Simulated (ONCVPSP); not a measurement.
# An ONCV potential for gallium, from input to tests

Do these settings give a usable potential? It is generated, then checked for transferability, scattering, ghosts and hardness.

Method: ONCVPSP 4.0.1.1 (patched build), PBE, scalar-relativistic.

## (1) The atom and the settings

The settings as typed:

```
element                 : gallium (Ga, Z = 31)
type                    : optimised norm-conserving Vanderbilt (ONCV)
frozen core             : [Ar] 3d10
valence charge          : 3
reference configuration : 4s2 4p1
partial waves           : 4s: rc 1.70 bohr, ncon 3, nbas 7, qcut 3.3 1/bohr, 2 projectors, debl 3.2 Ha; 4p: rc 2.00 bohr, ncon 4, nbas 9, qcut 3.5 1/bohr, 1 projector; d scattering state at 0.44 Ha: rc 1.70 bohr, ncon 4, nbas 8, qcut 5.4 1/bohr, local
local potential         : the d channel
core correction         : not asked for
```

## (2) Generating the potential

Input file Ga.dat:

```
# ATOM AND REFERENCE CONFIGURATION
# atsym  z   nc   nv     iexc    psfile
  Ga 31.00    6    2        4      upf
#
#   n    l    f
    1    0    2.00
    2    0    2.00
    2    1    6.00
    3    0    2.00
    3    1    6.00
    3    2   10.00
    4    0    2.00
    4    1    1.00
#
# PSEUDOPOTENTIAL AND OPTIMIZATION
# lmax
    2
#
#   l,   rc,      ep,       ncon, nbas, qcut
    0    1.70    0.00    3    7    3.30
    1    2.00    0.00    4    9    3.50
    2    1.70    0.44    4    8    5.40
#
# LOCAL POTENTIAL
# lloc, lpopt,  rc(5),   dvloc0
    2    5    1.70    0.00
#
# VANDERBILT-KLEINMAN-BYLANDER PROJECTORs
# l, nproj, debl
    0    2    3.20
    1    1    1.60
    2    0    1.60
#
# MODEL CORE CHARGE
# icmod, fcfact, rcfact
    0    0.00    0.00
#
# LOG DERIVATIVE ANALYSIS
# epsh1, epsh2, depsh
   -2.00    5.00    0.02
#
# OUTPUT GRID
# rlmax, drl
    6.00    0.01
#
# TEST CONFIGURATIONS
# ncnf
    4
# nvcnf
#   n    l    f
    2
    4    0    2.00
    4    1    0.00
#
    2
    4    0    1.00
    4    1    0.00
#
    2
    4    0    2.00
    4    1    0.50
#
    2
    4    0    0.00
    4    1    3.00
#
```

On the command line:

```console
oncvpsp.x < Ga.dat > Ga.out
```

What the program wrote to Ga.out (without the consistency checks and plot data):

```text
ONCVPSP  (Optimized Norm-Conservinng Vanderbilt PSeudopotential)
scalar-relativistic version 4.0.1.1, modified

#   n    l    f        energy (Ha)
    1    0    2.00    -3.7594425E+02
    2    0    2.00    -4.6389588E+01
    2    1    6.00    -4.0381495E+01
    3    0    2.00    -5.4435284E+00
    3    1    6.00    -3.6330117E+00
    3    2   10.00    -7.0391502E-01
    4    0    2.00    -3.2885947E-01
    4    1    1.00    -9.4783800E-02

Reference configufation results
  iterations    31
  all-electron total energy (Ha)   -1.94393780D+03

Begin loop to  construct optimized pseudo wave functions
and semi-local pseudopoentials for all angular momenta

   Wellstate for l =  0  n =  6
     eigenvalue =   2.8711
     asymptotic potential =   3.3711
     half-point radius =  3.3415

Calculating optimized projector #   1

 for l=   0

    Fraction of norm inside rc  0.254504
    Optimizing pswf for qcut=   3.29 a_B^-1,  ecut=   5.41 Ha
    Residual kinetic energy error=  3.57D-03 Ha

    Energy error per electron        Cutoff
         Ha          eV             Ha
         0.01000     0.27211        4.18
         0.00100     0.02721       12.23
         0.00010     0.00272       44.53
         0.00001     0.00027       82.41

Calculating optimized projector #   2

 for l=   0

    Fraction of norm inside rc  0.107280
    Optimizing pswf for qcut=   3.29 a_B^-1,  ecut=   5.41 Ha
    Residual kinetic energy error=  1.12D-01 Ha

    Energy error per electron        Cutoff
         Ha          eV             Ha
         0.01000     0.27211       10.88
         0.00100     0.02721       29.40
         0.00010     0.00272       54.16
         0.00001     0.00027       64.00

Calculating optimized projector #   1

 for l=   1

    Fraction of norm inside rc  0.161373
    Optimizing pswf for qcut=   3.51 a_B^-1,  ecut=   6.16 Ha
    Residual kinetic energy error=  3.15D-04 Ha

    Energy error per electron        Cutoff
         Ha          eV             Ha
         0.01000     0.27211        1.37
         0.00100     0.02721        3.60
         0.00010     0.00272       12.84
         0.00001     0.00027       59.63

   Wellstate for l =  2  n =  4
     eigenvalue =   0.4400
     asymptotic potential =   0.9400
     half-point radius =  4.2200

Calculating optimized projector #   1

 for l=   2

    Fraction of norm inside rc  0.067304
    Optimizing pswf for qcut=   5.40 a_B^-1,  ecut=  14.58 Ha
    Residual kinetic energy error=  1.97D-02 Ha

    Energy error per electron        Cutoff
         Ha          eV             Ha
         0.01000     0.27211       22.71
         0.00100     0.02721       75.23
         0.00010     0.00272       90.08
         0.00001     0.00027      138.88

Construct Vanderbilt / Kleinmman-Bylander projectors

B matrix Hermiticity error, ll=   0
   1   2   -1.8052E-04

  Orthonormal projector coefficients  1.7617E+01 -6.0098E+00

Pseudoatom total energy   -2.095744

Diagnostic tests using Vanderbilt-Kleinman-Bylander pseudopotentials
  1 or more projectors used as specified by nproj input data

   l    rcore       rmatch      e in        delta e   norm test  slope test

   0   1.7064872   1.7582998  -0.3288595   0.0000469   1.0000901   0.9991419
   0   1.7064872   1.7582998   2.8711405  -0.0000079   1.0002950   1.0002950

   1   2.0056193   2.0665143  -0.0947838   0.0000006   1.0000040   0.9999996

   2   1.7064872   1.7582998   0.4400000   0.0000048   1.0000030   1.0000030

 Testing for bound ghosts
   n   l    E NL Schr. Eq   E Basis Diag.   E Cutoff

   1   0       -0.328813       -0.304189     63.92

       1                       -5.777726     74.64  WARNING - GHOST(-)
   2   1       -0.094783       -0.067657     74.64

 Testing for highly-localized positive-energy ghosts
       l    <radius>/rc     E Basis Diag.   E Cutoff

       0        0.563740        5.100300     63.92  WARNING - GHOST(+)

Test configuration 0

   n   l     f        eae           eps        diff
   1   0  2.0000 -375.94425129
   2   0  2.0000  -46.38958798
   2   1  6.0000  -40.38149478
   3   0  2.0000   -5.44352838
   3   1  6.0000   -3.63301169
   3   2 10.0000   -0.70391502
   4   0  2.0000   -0.32885947   -0.32881257    4.69D-05
   4   1  1.0000   -0.09478380   -0.09478320    6.04D-07

    Total energies and differences
      AE_ref= -1.94393780D+03  AE_tst= -1.94393780D+03  dif=  0.00D+00
      PS_ref= -2.09574400D+00  PS_tst= -2.09574400D+00  dif= -3.55D-15
      PSP excitation error=  3.55D-15

Test configuration 1

   n   l     f        eae           eps        diff
   1   0  2.0000 -376.25088414
   2   0  2.0000  -46.69347132
   2   1  6.0000  -40.68571976
   3   0  2.0000   -5.74784119
   3   1  6.0000   -3.93746457
   3   2 10.0000   -1.00775638
   4   0  2.0000   -0.60019325   -0.60042113   -2.28D-04

    Total energies and differences
      AE_ref= -1.94393780D+03  AE_tst= -1.94372876D+03  dif=  2.09D-01
      PS_ref= -2.09574400D+00  PS_tst= -1.88703225D+00  dif=  2.09D-01
      PSP excitation error=  3.26D-04

Test configuration 2

   n   l     f        eae           eps        diff
   1   0  2.0000 -376.70002363
   2   0  2.0000  -47.13262576
   2   1  6.0000  -41.12570041
   3   0  2.0000   -6.19075951
   3   1  6.0000   -4.38038008
   3   2 10.0000   -1.44638641
   4   0  1.0000   -0.95804225   -0.95120765    6.83D-03

    Total energies and differences
      AE_ref= -1.94393780D+03  AE_tst= -1.94295231D+03  dif=  9.85D-01
      PS_ref= -2.09574400D+00  PS_tst= -1.11223787D+00  dif=  9.84D-01
      PSP excitation error=  1.98D-03

Test configuration 3

   n   l     f        eae           eps        diff
   1   0  2.0000 -376.08603799
   2   0  2.0000  -46.53045542
   2   1  6.0000  -40.52248217
   3   0  2.0000   -5.58454472
   3   1  6.0000   -3.77408849
   3   2 10.0000   -0.84483076
   4   0  2.0000   -0.45671221   -0.45692225   -2.10D-04
   4   1  0.5000   -0.20660640   -0.20634062    2.66D-04

    Total energies and differences
      AE_ref= -1.94393780D+03  AE_tst= -1.94386319D+03  dif=  7.46D-02
      PS_ref= -2.09574400D+00  PS_tst= -2.02117949D+00  dif=  7.46D-02
      PSP excitation error=  4.76D-05

Test configuration 4

   n   l     f        eae           eps        diff
   1   0  2.0000 -376.08068860
   2   0  2.0000  -46.51936368
   2   1  6.0000  -40.51148954
   3   0  2.0000   -5.57917813
   3   1  6.0000   -3.76853753
   3   2 10.0000   -0.83539303
   4   1  3.0000   -0.14769095   -0.14808772   -3.97D-04

    Total energies and differences
      AE_ref= -1.94393780D+03  AE_tst= -1.94344641D+03  dif=  4.91D-01
      PS_ref= -2.09574400D+00  PS_tst= -1.60737965D+00  dif=  4.88D-01
      PSP excitation error=  3.02D-03
```

Run time: 3.7 s. Hardware: 1 thread of Neoverse-N1, shared host.

All-electron and pseudo partial waves u(r) = r·R(r), from the program's wave files:

```
r (bohr)    4s AE   4s PS
   0.100   0.1309  0.0191
   0.200   0.1352  0.0388
   0.300  -0.0983  0.0604
   0.400  -0.2702  0.0860
   0.500  -0.3138  0.1174
   0.600  -0.2572  0.1558
   0.700  -0.1439  0.2007
   0.800  -0.0078  0.2505
   0.900   0.1298  0.3034
   1.000   0.2575  0.3582
   1.100   0.3694  0.4150
   1.200   0.4636  0.4737
   1.300   0.5402  0.5334
   1.400   0.6002  0.5906
   1.500   0.6454  0.6399
   1.600   0.6775  0.6763
   1.700   0.6984  0.6983
   1.800   0.7097  0.7096
   1.900   0.7129  0.7128
   2.000   0.7093  0.7093
   2.100   0.7003  0.7002
   2.200   0.6867  0.6867
   2.300   0.6695  0.6695
   2.400   0.6495  0.6495
   2.500   0.6274  0.6274
   2.600   0.6038  0.6038
```

## (3) The configuration tests of the same run

Energies count from the reference configuration 4s2 4p1; the error is all-electron less pseudo.

| valence configuration | charge | ΔE all-electron (eV) | error AE − PS (meV) |
| --- | --- | --- | --- |
| 4s2 4p0 | +1 | 5.688 | +8.9 |
| 4s1 4p0 | +2 | 26.816 | +54 |
| 4s2 4p0.5 | +0.5 | 2.030 | +1.3 |
| 4s0 4p3 | 0 | 13.371 | +82 |

## (4) Scattering by logarithmic derivatives

Taken from the files of the generation run. The phase is arctan(r·R′/R) of the radial function R, unwrapped, with energies in Ha. A pole is an energy at which the radial function vanishes at the test radius. The pseudo phase is shifted by a multiple of π to meet the all-electron one at the reference energy. Levels narrower than the energy grid can be missing from the poles. The last column is the largest difference on the grid between −0.5 and +0.5 Ha.

| channel | radius (bohr) | reference (Ha) | poles AE | poles PS | window around the reference with phases within 0.05 rad (Ha) | largest difference near zero (rad) |
| --- | --- | --- | --- | --- | --- | --- |
| s | 1.73 | -0.33 | 2.63 | 2.62 | below 4.4 | 0.001 |
| p | 2.03 | -0.09 | 1.98 | 2.49 | below 2.0 | 0.010 |
| d | 1.73 | 0.44 | -0.54, 4.82 | 1.63 | 0.1 to 0.7 | 0.201 |

Phases (rad) along the scan:

```
E (Ha)    d AE    d PS    p AE    p PS
 -1.98   1.154  -1.822   1.204   1.218
 -1.62   1.065  -1.837   1.138   1.154
 -1.26   0.855  -1.855   1.036   1.054
 -0.90  -0.269  -1.879   0.855   0.873
 -0.54  -1.565  -1.911   0.483   0.496
 -0.18  -1.837  -1.957  -0.225  -0.224
  0.18  -2.010  -2.038  -0.869  -0.863
  0.54  -2.214  -2.221  -1.187  -1.173
  0.90  -2.537  -2.980  -1.350  -1.327
  1.26  -3.073  -4.377  -1.448  -1.418
  1.62  -3.675  -4.709  -1.516  -1.479
  1.98  -4.068  -4.831  -1.571  -1.523
  2.34  -4.286  -4.904  -1.619  -1.558
  2.70  -4.416  -4.961  -1.668  -1.587
  3.06  -4.502  -5.015  -1.724  -1.614
  3.42  -4.564  -5.072  -1.797  -1.639
  3.78  -4.612  -5.139  -1.913  -1.665
  4.14  -4.651  -5.223  -2.143  -1.693
  4.50  -4.685  -5.335  -2.744  -1.725
  4.86  -4.716  -5.496  -3.739  -1.764
```

## (5) Convergence and ghost test

From the same output: the cutoffs (Ha) at which the residual kinetic energy of the hardest occupied pseudo-wave falls to 1 and 0.1 mHa per electron are 12 Ha and 45 Ha.

The program's own ghost test: GHOST(-) flagged for p at -157.2 eV; GHOST(+) flagged for s at 138.8 eV.

Cutoff (Ha) at which the first wave of each channel reaches a given error (Ha per electron):

```
  error     s     p      d
1.0e-02   4.2   1.4   22.7
3.2e-03   5.7   1.8   62.8
1.0e-03  12.2   3.6   75.2
3.2e-04  36.3   6.1   81.7
1.0e-04  44.5  12.8   90.1
3.2e-05  60.4  36.8  110.3
1.0e-05  82.4  59.6  138.9
```

## (6) Summary of results

| quantity | value |
| --- | --- |
| cutoffs for 1 and 0.1 mHa per electron, occupied waves | 12 Ha and 45 Ha |
| bound ghosts | p at -157.22 eV |
| GHOST(+) flags | s at 139 eV |
| largest test error (AE − PS) | +82 meV, for 4s0 4p3 |
| largest phase difference near zero energy, channels read | 0.201 rad |

In words: A bound ghost (p) makes it unfit for use: electrons can fall into a state that the atom doesn't have. By total energies transferability is fair: the largest error is 82 meV on 13.4 eV, for 4s0 4p3. By its cutoff, 12 Ha for the looser tolerance, it is soft on the atom at that tolerance. The tighter tolerance needs 45 Ha, and converged work needs a cutoff nearer that. At the looser tolerance the 4s wave is the slowest; 4p needs 4 Ha. That counts occupied waves only; other projectors can need more. The program also flags highly localised states, GHOST(+) (s). These are tests on the free atom; a crystal test is still owed.
